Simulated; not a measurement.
# 4 H2O + 1 HF in a periodic box: molecular dynamics, part 3 of 3

Aim: see how the packed molecules move, order and perhaps react. The start is relaxed first. Runs: 300 steps of 0.5 fs under a Langevin thermostat at 1500 K; 400 steps of 0.5 fs under a Langevin thermostat and barostat at 1500 K and 20 GPa. The molecules were packed at random to 0.993 g/cm³.

DFT PBEsol, plane waves, PAW, scalar-relativistic, no spin polarisation.

### 10 The trajectory

The trajectory, every 21 steps (energies from step 0); msd is the mean square displacement from the start, the centre of mass held:

| time (fs) | T (K) | potential energy change (meV/atom) | conserved energy change (meV/atom) | volume (Å³/atom) | pressure (GPa) | msd H (Å²) | msd O (Å²) | msd F (Å²) |
| --- | --- | --- | --- | --- | --- | --- | --- | --- |
| 0.0 | 1393 | 0.0 | 0.00 | 11.00 | 2.0 | 0.000 | 0.000 | 0.000 |
| 10.5 | 1265 | 21.8 | 0.01 | 10.84 | 4.2 | 0.133 | 0.008 | 0.023 |
| 21.0 | 1081 | 37.2 | 0.48 | 10.47 | 4.8 | 0.339 | 0.024 | 0.084 |
| 31.5 | 911 | 106.8 | 1.11 | 9.81 | 10.5 | 0.524 | 0.047 | 0.099 |
| 42.0 | 1073 | 101.8 | 0.95 | 9.05 | 6.9 | 0.729 | 0.073 | 0.087 |
| 52.5 | 1425 | 78.7 | 0.91 | 8.25 | 9.2 | 0.854 | 0.118 | 0.133 |
| 63.0 | 1402 | 102.8 | 1.19 | 7.43 | 12.4 | 0.977 | 0.150 | 0.324 |
| 73.5 | 1705 | 140.5 | 0.23 | 6.68 | 14.2 | 1.220 | 0.208 | 0.590 |
| 84.0 | 1986 | 172.7 | -0.07 | 5.99 | 29.6 | 1.377 | 0.327 | 0.754 |
| 94.5 | 2253 | 246.1 | 1.26 | 5.40 | 43.3 | 1.476 | 0.575 | 0.978 |
| 105.0 | 2634 | 257.8 | 1.10 | 4.97 | 36.8 | 1.779 | 0.898 | 1.204 |
| 115.5 | 2347 | 325.3 | 0.97 | 4.66 | 43.0 | 2.174 | 1.369 | 1.166 |
| 126.0 | 2530 | 359.4 | 1.16 | 4.51 | 54.2 | 2.449 | 1.656 | 0.965 |
| 136.5 | 2037 | 427.4 | 1.22 | 4.49 | 54.3 | 2.751 | 1.837 | 0.994 |
| 147.0 | 2205 | 348.9 | 1.20 | 4.61 | 59.3 | 3.444 | 2.054 | 1.501 |
| 157.5 | 2205 | 278.9 | 0.20 | 4.88 | 30.6 | 2.922 | 2.213 | 2.397 |
| 168.0 | 2052 | 252.1 | 0.22 | 5.21 | 32.8 | 3.348 | 2.375 | 2.829 |
| 178.5 | 1972 | 219.0 | 0.67 | 5.55 | 31.0 | 3.706 | 2.394 | 2.510 |
| 189.0 | 1588 | 224.6 | 0.52 | 5.90 | 20.1 | 4.540 | 2.429 | 1.861 |
| 199.5 | 1217 | 227.8 | 0.77 | 6.26 | 12.6 | 4.868 | 2.403 | 1.778 |
| 200.0 | 1337 | 207.2 | 0.37 | 6.28 | 10.9 | 4.877 | 2.402 | 1.790 |

time (fs), T (K) and a bar:
```
      0.0       1393 ######
      8.5       1044 
     17.5       1398 ######
     26.0       1036 
     35.0       1159 ##
     43.5       1356 ######
     52.0       1500 ########
     61.0       1455 ########
     69.5       1717 ############
     78.5       1825 ##############
     87.0       1970 #################
     95.5       2223 #####################
    104.5       2711 ##############################
    113.0       2498 ##########################
    121.5       2495 ##########################
    130.5       2126 ####################
    139.0       2510 ##########################
    148.0       2250 ######################
    156.5       2354 ########################
    165.0       1851 ###############
    174.0       1651 ###########
    182.5       1681 ############
    191.5       1454 #######
    200.0       1337 #####
```

Bonds that form or break, judged by distance (formed within 1.15 times the sum of covalent radii and held on average over 12 fs, broken when stretched by half; pairs already stretched at the start don't count as bonds):

| time (fs) | bond | event |
| --- | --- | --- |
| 82.0 | O7–H14 | forms |
| 109.0 | F13–H14 | breaks |
| 112.0 | O1–H9 | forms |
| 112.5 | O7–H9 | breaks |
| 127.0 | O1–H2 | breaks |
| 127.5 | H2–O10 | forms |
| 134.5 | O4–H11 | forms |
| 138.0 | O10–H14 | forms |
| 138.0 | O10–H11 | breaks |
| 143.0 | H6–O7 | forms |
| 152.0 | O1–H5 | forms |
| 162.0 | O4–H5 | breaks |
| 169.0 | O10–H14 | breaks |
| 186.0 | O10–H12 | breaks |

3 more events follow.

### 11 Frames from the trajectory

Positions (Å) and forces (eV/Å):

```xyz
14
Lattice="5.195 0.000 0.000 0.000 5.195 0.000 0.000 0.000 5.195" Properties=species:S:1:pos:R:3:forces:R:3 pbc="T T T" time_fs=28.5 T=1293 dE=0.4511
O     4.259    3.529    4.702    0.152    5.381   -4.800
H     3.921    3.459    3.724    0.734    0.059    2.157
H     4.169    2.709    5.066   -0.834   -2.924    1.442
O     1.455    1.286    2.497    0.217    0.296   -0.243
H     1.171    0.371    2.506   -0.864   -0.945   -0.061
H     2.414    1.179    2.599    0.555    0.798   -0.062
O     0.402    5.822    4.674    0.438    1.567   -2.097
H     1.165    5.512    5.155    0.520   -0.210    0.660
H     0.786    6.506    3.983   -0.129   -1.199    0.793
O     2.772    3.519    2.152   -0.486    2.061   -0.713
H     2.705    3.349    1.155    0.494    0.474    1.379
H     2.575    4.516    2.282    0.691   -2.343   -0.655
F     3.717    1.521    0.355   -2.368   -1.231    1.825
H     4.605    1.294   -0.050    0.881   -1.785    0.375
14
Lattice="4.800 0.000 0.000 0.000 4.800 0.000 0.000 0.000 4.800" Properties=species:S:1:pos:R:3:forces:R:3 pbc="T T T" time_fs=57.0 T=1040 dE=1.6427
O     4.072    3.585    4.468   -1.111   -2.627   -1.211
H     3.436    3.303    3.743    0.823    0.813   -0.341
H     3.766    2.925    5.094   -0.270   -0.620    1.437
O     1.282    1.245    2.069    1.183    1.635   -1.731
H     0.802    0.601    2.558   -1.403   -1.320    0.420
H     1.836    1.541    2.806    0.637   -0.215    0.059
O     0.398    5.321    4.047    0.988    5.366    2.405
H     0.943    4.946    4.764   -0.007   -0.721    0.160
H     0.730    6.436    4.336   -1.295   -3.347   -1.254
O     2.627    3.351    2.011   -1.570   -0.639   -0.712
H     1.892    2.640    1.767    1.633    1.857    0.027
H     2.432    4.181    1.500    0.443   -0.377    0.496
F     2.973    1.021    0.257    0.849    0.100   -0.838
H     4.113    0.600   -0.412   -0.902    0.095    1.083
14
Lattice="4.353 0.000 0.000 0.000 4.353 0.000 0.000 0.000 4.353" Properties=species:S:1:pos:R:3:forces:R:3 pbc="T T T" time_fs=85.5 T=1983 dE=2.6034
O     3.787    2.870    4.236    3.040    0.303   -0.854
H     3.552    2.761    3.301   -1.064    0.479   -0.557
H     3.152    2.599    4.853   -1.859   -0.744    1.622
O     1.074    1.322    1.586    3.513    0.187   -1.059
H     0.405    1.879    1.839   -3.458    1.089    2.109
H     1.182    0.374    1.856   -0.453    1.067    0.816
O     0.273    5.142    3.803    3.005    1.034   -0.630
H     0.937    4.536    4.267   -0.974    0.026   -1.030
H     0.502    6.010    4.424   -0.458   -1.143   -1.815
O     2.619    3.270    2.042   -2.926   -1.069   -1.956
H     2.004    2.399    1.895    1.409    1.284    0.637
H     2.366    3.834    1.097    1.766   -0.262    1.839
F     2.488    0.436    0.243   -0.709   -0.635    0.336
H     3.645    0.800   -0.376   -0.831   -1.615    0.542
14
Lattice="4.032 0.000 0.000 0.000 4.032 0.000 0.000 0.000 4.032" Properties=species:S:1:pos:R:3:forces:R:3 pbc="T T T" time_fs=114.5 T=2428 dE=4.3042
O     3.510    2.317    4.127   -1.373   -2.520   -2.157
H     2.705    2.409    3.275   -0.010    1.356    1.483
H     3.172    1.546    4.614   -1.006   -0.634    0.899
O     0.872    1.882    1.449    0.612   -3.468    0.888
H     0.107    2.263    1.987    0.911    0.156   -0.635
H     0.785    0.813    1.431   -0.002    2.871    0.845
O     0.392    4.195    2.869   -0.629   -0.903    1.736
H     1.291    3.775    3.146   -1.230    1.265    0.010
H    -0.136    5.688    3.461    2.053   -0.865    0.014
O     2.457    3.049    2.436    0.099    0.320   -4.584
H     1.966    2.421    1.790   -1.243   -0.661    0.134
H     2.356    3.825    1.702    0.448   -0.555   -0.533
F     2.242    0.064    0.324   -0.069    2.100    2.700
H     3.736   -0.364   -0.593    1.439    1.539   -0.800
14
Lattice="3.994 0.000 0.000 0.000 3.994 0.000 0.000 0.000 3.994" Properties=species:S:1:pos:R:3:forces:R:3 pbc="T T T" time_fs=143.0 T=2618 dE=4.6975
O     3.270    1.517    4.007    0.901    1.825   -0.870
H     2.283    3.876    2.622    0.258   -2.072    0.103
H     2.395    1.910    4.265   -0.075    0.641   -0.219
O     0.907    1.917    1.451    0.447    3.622    2.564
H     0.156    2.170    0.729    0.481   -1.486    1.421
H     0.901    0.876    2.100   -1.039    0.647   -1.690
O     0.758    3.984    2.684    1.314    2.967    4.594
H     0.846    4.472    3.626   -0.260   -2.066   -1.933
H    -1.023    4.713    4.546    0.807    0.117   -0.195
O     2.792    2.943    2.410   -1.133    1.193   -2.406
H     1.050    2.613    2.360   -0.012   -1.280   -3.624
H     2.654    3.128    1.284   -0.619   -0.385    2.912
F     1.891    0.198    0.725   -0.549   -4.098   -0.588
H     3.768   -0.877   -1.377   -0.521    0.375   -0.068
14
Lattice="4.208 0.000 0.000 0.000 4.208 0.000 0.000 0.000 4.208" Properties=species:S:1:pos:R:3:forces:R:3 pbc="T T T" time_fs=171.5 T=1849 dE=3.7690
O     3.308    1.236    4.076   -0.166    0.661    3.671
H     2.544    3.999    2.462    0.216   -0.214    0.485
H     3.345    1.361    3.122    0.267    0.437    0.155
O     1.127    2.156    1.509   -1.331   -6.207    3.691
H    -0.103    1.741    0.544   -1.637   -1.672   -1.390
H     0.946    1.491    2.543   -0.349   -0.975   -2.252
O     0.945    4.533    3.052   -0.160   -0.507   -1.822
H     1.069    4.422    4.068   -0.562    0.330   -0.722
H    -1.725    4.791    4.488    1.385    0.277    0.031
O     3.127    3.217    2.587   -1.459   -2.113   -1.309
H     0.743    2.978    1.300   -1.127    2.085    0.380
H     2.282    2.576    2.101    1.977    1.407    0.403
F     1.644   -0.293    0.783    3.357    3.341   -1.073
H     4.828   -0.691   -1.378   -0.410    3.148   -0.247
14
Lattice="4.446 0.000 0.000 0.000 4.446 0.000 0.000 0.000 4.446" Properties=species:S:1:pos:R:3:forces:R:3 pbc="T T T" time_fs=200.0 T=1337 dE=2.9012
O     3.266    1.340    4.192   -1.286    5.340    3.274
H     3.847    3.722    2.050   -1.439   -0.768    2.485
H     3.849    0.800    3.734    3.002   -1.083   -2.051
O     1.091    2.217    1.750    3.256    0.563    1.462
H    -0.855    2.264    0.236   -0.516   -3.901   -2.491
H     1.512    1.385    2.290   -1.310   -0.641   -1.480
O     1.014    4.689    2.996    2.079   -0.493    0.152
H     1.071    5.209    3.832    0.633   -0.820    0.102
H    -1.643    4.330    4.556    2.364    1.005   -2.001
O     3.353    3.258    2.844   -1.521    1.821   -3.291
H     0.627    2.471    2.570   -1.750    0.841    0.082
H     2.149    2.849    2.200    1.039   -0.538   -0.314
F     2.119   -0.227    0.675   -3.333   -2.376    3.398
H     6.442   -0.301   -1.547   -1.218    1.050    0.673
```

Reading of run 2. Against a set 1500 K the second half averages 2157 K, going from 2580 to 1337 K over that half. The conserved energy strays from its start by at most 1.57 meV/atom, 0.7 % of the mean kinetic energy, which is good for a step of 0.5 fs. Bonds change: the first event comes at 82.0 fs (O7–H14 forms). Over the second half H atoms stand 1.8 Å (root mean square) from where they began, and the farthest move is 3.7 Å. The volume changes by -42.9 % from first to last step, and is still moving at the end, so it is no equilibrium value.

### 12 What came out

What follows sums up all 3 parts. Changes of volume or cell count from the first structure of part 1.

```
                                     quantity                                     value
                      relaxation of the start                  12 moves, 3.054 eV lower
                                run 1: length                       300 steps of 0.5 fs
      run 1: temperature, first and last step                           1393 and 2339 K
              run 1: temperature, second half           mean 1283 K, from 689 to 2352 K
         run 1: potential energy, second half  +208 meV/atom from this run's first step
 run 1: mean square displacement, second half                H 1.3, O 0.318, F 0.283 Å²
                                run 2: length                       400 steps of 0.5 fs
      run 2: temperature, first and last step                           1393 and 1337 K
              run 2: temperature, second half          mean 2157 K, from 1116 to 2966 K
         run 2: potential energy, second half  +288 meV/atom from this run's first step
run 2: largest change of the conserved energy                             1.57 meV/atom
           run 2: volume, first and last step                    11.00 and 6.28 Å³/atom
 run 2: mean square displacement, second half                    H 3.2, O 1.9, F 1.7 Å²
```

In words: Mean temperatures of the second halves: 1283 K, 2157 K. Bonds changed in run 1, run 2. In the last run: the volume changes by -42.9 % from first to last step, and is still moving at the end, so it is no equilibrium value. 200 fs on 14 atoms is far too short and small for converged averages. The nuclei move classically, without zero-point motion, which matters most for hydrogen. Accuracy level and mesh were kept low to afford the steps.

Wall-clock times with 14 atoms in the input: PBEsol relaxation, 13 s; PBEsol dynamics run (2 runs), 3.4 to 4.6 min each. They ran on one thread of Arm Neoverse V1. Launch command: `dft run input.yaml --threads 1 --pin off --max-ram 3072MiB --backend cpu --events-out ev --progress --plain --runs-dir out`. Each time covers all that its run computed. The hosts were shared, so the times are rough. The program was a development build.
